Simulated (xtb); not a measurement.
# GFN0-xTB run of C3H9As (trimethylarsine)

Aim: the vertical singlet–triplet gap of C3H9As (trimethylarsine) at GFN0-xTB, from 2 runs. 

Program for the calculation: xtb 6.7.1.

12 further runs of the same task are left out: 12 set aside as unsound or not needed.

## 1. Starting point

The species is C3H9As (13 atoms), meant as a singlet with charge 0. As SMILES, `C[As](C)C`. Geometry: a GFN2-xTB relaxation, a rough one for these elements and not checked as a minimum.

Bond lengths: As1–C2 1.975 Å, As1–C6 1.975 Å, As1–C10 1.975 Å, C2–H3 1.089 Å, C2–H4 1.089 Å, C2–H5 1.089 Å, C6–H7 1.089 Å, C6–H8 1.089 Å, C6–H9 1.089 Å, C10–H11 1.089 Å, C10–H12 1.089 Å, C10–H13 1.089 Å. Some angles: C2–As1–C6 96.5°, C2–As1–C10 96.5°, C6–As1–C10 96.5°, As1–C2–H3 110.3°, As1–C2–H4 110.8°, As1–C2–H5 110.3°, As1–C6–H7 110.8°, As1–C6–H8 110.2°, As1–C6–H9 110.3°, As1–C10–H11 110.3°.

## 2. Energy and forces at GFN0-xTB

File struc.tmol:

```
$coord
      0.003514890592      0.004251883780      1.997157054811  as
      3.213044637917     -0.009505322407      0.093749313043  c
      4.339359202717      1.642455461218      0.582319105303  h
      2.861650065043      0.006273890734     -1.933945715942  h
      4.311164488937     -1.686939614192      0.560020337033  h
     -1.598330356208      2.788782225678      0.098643703705  c
     -1.465199150729      2.461632838983     -1.928446612919  h
     -0.677429021156      4.575234817593      0.542086836110  h
     -3.584564794019      2.952130151890      0.612479134252  h
     -1.614997740628     -2.778105273074      0.109982060453  c
     -3.616274398390     -2.887652696518      0.577670379037  h
     -0.746517408272     -4.576859982060      0.607131209320  h
     -1.425401518544     -2.491717278887     -1.918846804206  h
$end
```

Launch:

```bash
$ xtb struc.tmol --json --grad --gfn 0 | tee struc.out
```

What it wrote:

```text
* xtb version 6.7.1
[...]
          :  # basis functions                  40          :
[...]
          :  # electrons                        26          :
[...]
 Zeroth order Hamiltonian       ...        0 min,  0.001 sec (  4.680%)
[...]
         ::                     SUMMARY                     ::
         :::::::::::::::::::::::::::::::::::::::::::::::::::::
         :: total energy             -13.833761641464 Eh    ::
         :: gradient norm              0.005266243264 Eh/a0 ::
         :: HOMO-LUMO gap              5.447543364598 eV    ::
         ::.................................................::
         :: H0 energy                -14.002418540175 Eh    ::
         :: repulsion energy           0.188061514720 Eh    ::
         :: electrostat energy        -0.016159192473 Eh    ::
         :: -> Gsolv                   0.000000000000 Eh    ::
         ::    -> Gsasa                0.000000000000 Eh    ::
         ::    -> Gshift               0.000000000000 Eh    ::
         :: dispersion energy         -0.003245423535 Eh    ::
         :: short-range corr.          0.000000000000 Eh    ::
         :: add. restraining           0.000000000000 Eh    ::
         :: total charge               0.000000000000 e     ::
         :::::::::::::::::::::::::::::::::::::::::::::::::::::
[...]
        13        2.0000           -0.4192192             -11.4075 (HOMO)
        14                         -0.2190257              -5.9600 (LUMO)
[...]
     #   Z          covCN         q      C6AA      α(0)
     1  33 as       2.760     0.023   236.202    27.936
     2   6 c        3.692    -0.339    31.129     8.075
     3   1 h        0.925     0.110     1.696     2.036
     4   1 h        0.925     0.111     1.685     2.030
     5   1 h        0.925     0.110     1.695     2.036
     6   6 c        3.692    -0.339    31.136     8.076
     7   1 h        0.925     0.111     1.685     2.030
     8   1 h        0.925     0.110     1.694     2.035
     9   1 h        0.925     0.110     1.695     2.036
    10   6 c        3.692    -0.339    31.133     8.076
    11   1 h        0.925     0.110     1.694     2.036
    12   1 h        0.925     0.110     1.695     2.036
    13   1 h        0.925     0.111     1.685     2.030
[...]
     #   Z sym  total        # sym  WBO       # sym  WBO       # sym  WBO
 ---------------------------------------------------------------------------
     1  33 as   3.304 --    10 c    1.053     6 c    1.053     2 c    1.053
     2   6 c    3.969 --     1 as   1.053     3 h    0.960     5 h    0.960
                             4 h    0.959
     3   1 h    0.980 --     2 c    0.960
     4   1 h    0.977 --     2 c    0.959
     5   1 h    0.980 --     2 c    0.960
     6   6 c    3.969 --     1 as   1.053     9 h    0.960     8 h    0.960
                             7 h    0.959
     7   1 h    0.977 --     6 c    0.959
     8   1 h    0.980 --     6 c    0.960
     9   1 h    0.980 --     6 c    0.960
    10   6 c    3.969 --     1 as   1.053    11 h    0.960    12 h    0.960
                            13 h    0.959
[...]
          | TOTAL ENERGY              -13.833761641464 Eh   |
          | GRADIENT NORM               0.005266243264 Eh/α |
          | HOMO-LUMO GAP               5.447543364598 eV   |
           -------------------------------------------------
[...]
```

Standard error:

```text
normal termination of xtb
```

Wall time 0.17 s (1 thread of Intel Xeon Platinum 8259CL at 2.50GHz (Skylake/Cascade Lake), shared host).

## 3. The triplet at the same level

File mol.coord:

```
$coord
      0.003514890592      0.004251883780      1.997157054811  as
      3.213044637917     -0.009505322407      0.093749313043  c
      4.339359202717      1.642455461218      0.582319105303  h
      2.861650065043      0.006273890734     -1.933945715942  h
      4.311164488937     -1.686939614192      0.560020337033  h
     -1.598330356208      2.788782225678      0.098643703705  c
     -1.465199150729      2.461632838983     -1.928446612919  h
     -0.677429021156      4.575234817593      0.542086836110  h
     -3.584564794019      2.952130151890      0.612479134252  h
     -1.614997740628     -2.778105273074      0.109982060453  c
     -3.616274398390     -2.887652696518      0.577670379037  h
     -0.746517408272     -4.576859982060      0.607131209320  h
     -1.425401518544     -2.491717278887     -1.918846804206  h
$end
```

Launch:

```bash
$ xtb --grad --gfn 0 --json -u 2 -- mol.coord > run.log
```

What it wrote:

```text
* xtb version 6.7.1
[...]
          :  # basis functions                  40          :
[...]
          :  # electrons                        26          :
[...]
 Zeroth order Hamiltonian       ...        0 min,  0.001 sec ( 11.118%)
[...]
         ::                     SUMMARY                     ::
         :::::::::::::::::::::::::::::::::::::::::::::::::::::
         :: total energy             -13.634857554578 Eh    ::
         :: gradient norm              0.083765137792 Eh/a0 ::
         :: HOMO-LUMO gap              0.001512615514 eV    ::
         ::.................................................::
         :: H0 energy                -13.803514453290 Eh    ::
         :: repulsion energy           0.188061514720 Eh    ::
         :: electrostat energy        -0.016159192473 Eh    ::
         :: -> Gsolv                   0.000000000000 Eh    ::
         ::    -> Gsasa                0.000000000000 Eh    ::
         ::    -> Gshift               0.000000000000 Eh    ::
         :: dispersion energy         -0.003245423535 Eh    ::
         :: short-range corr.          0.000000000000 Eh    ::
         :: add. restraining           0.000000000000 Eh    ::
         :: total charge               0.000000000000 e     ::
         :::::::::::::::::::::::::::::::::::::::::::::::::::::
[...]
        14        0.5073           -0.2190257              -5.9600 (HOMO)
        15        0.4927           -0.2189701              -5.9585 (LUMO)
[...]
     #   Z          covCN         q      C6AA      α(0)
     1  33 as       2.760     0.023   236.202    27.936
     2   6 c        3.692    -0.339    31.129     8.075
     3   1 h        0.925     0.110     1.696     2.036
     4   1 h        0.925     0.111     1.685     2.030
     5   1 h        0.925     0.110     1.695     2.036
     6   6 c        3.692    -0.339    31.136     8.076
     7   1 h        0.925     0.111     1.685     2.030
     8   1 h        0.925     0.110     1.694     2.035
     9   1 h        0.925     0.110     1.695     2.036
    10   6 c        3.692    -0.339    31.133     8.076
    11   1 h        0.925     0.110     1.694     2.036
    12   1 h        0.925     0.110     1.695     2.036
    13   1 h        0.925     0.111     1.685     2.030
[...]
     #   Z sym  total        # sym  WBO       # sym  WBO       # sym  WBO
 ---------------------------------------------------------------------------
     1  33 as   2.782 --     6 c    0.850    10 c    0.850     2 c    0.849
     2   6 c    3.862 --     3 h    0.962     5 h    0.962     4 h    0.951
                             1 as   0.849
     3   1 h    0.997 --     2 c    0.962
     4   1 h    0.973 --     2 c    0.951
     5   1 h    0.996 --     2 c    0.962
     6   6 c    3.863 --     9 h    0.962     8 h    0.962     7 h    0.951
                             1 as   0.850
     7   1 h    0.973 --     6 c    0.951
     8   1 h    0.996 --     6 c    0.962
     9   1 h    0.997 --     6 c    0.962
    10   6 c    3.862 --    11 h    0.962    12 h    0.962    13 h    0.951
                             1 as   0.850
[...]
          | TOTAL ENERGY              -13.634857554578 Eh   |
          | GRADIENT NORM               0.083765137792 Eh/α |
          | HOMO-LUMO GAP               0.001512615514 eV   |
           -------------------------------------------------
[...]
```

Standard error:

```text
normal termination of xtb
```

Run time: 0.12 s. Hardware: 1 thread of Intel Xeon Platinum 8259CL at 2.50GHz (Skylake/Cascade Lake), shared host.

## 4. Results

At GFN0-xTB:

| quantity | value |
| --- | --- |
| singlet: total energy | -13.83376 Eh |
| singlet: dipole moment | 1.34 D |
| singlet: HOMO energy | -11.41 eV |
| singlet: LUMO energy | -5.96 eV |
| singlet: HOMO–LUMO gap | 5.45 eV |
| singlet: dispersion energy | -8.52 kJ/mol |
| singlet: largest force on an atom | 0.096 eV/Å |
| singlet: mean polarisability (D4 model) | 70.5 bohr³ |
| triplet: total energy | -13.63486 Eh |
| triplet: dipole moment | 1.48 D |
| triplet: HOMO energy (partly filled) | -5.96 eV |
| triplet: LUMO energy | -5.96 eV |
| triplet: dispersion energy | -8.52 kJ/mol |
| triplet: largest force on an atom | 2.694 eV/Å |
| triplet: mean polarisability (D4 model) | 70.5 bohr³ |
| vertical energy of the triplet above the singlet | 5.412 eV |

The method runs without spin polarisation, so open shells lack the exchange term that lowers high spin: such gaps come out too high and can have the wrong sign. At this shape the triplet lies 5.41 eV (522 kJ/mol) above the singlet.
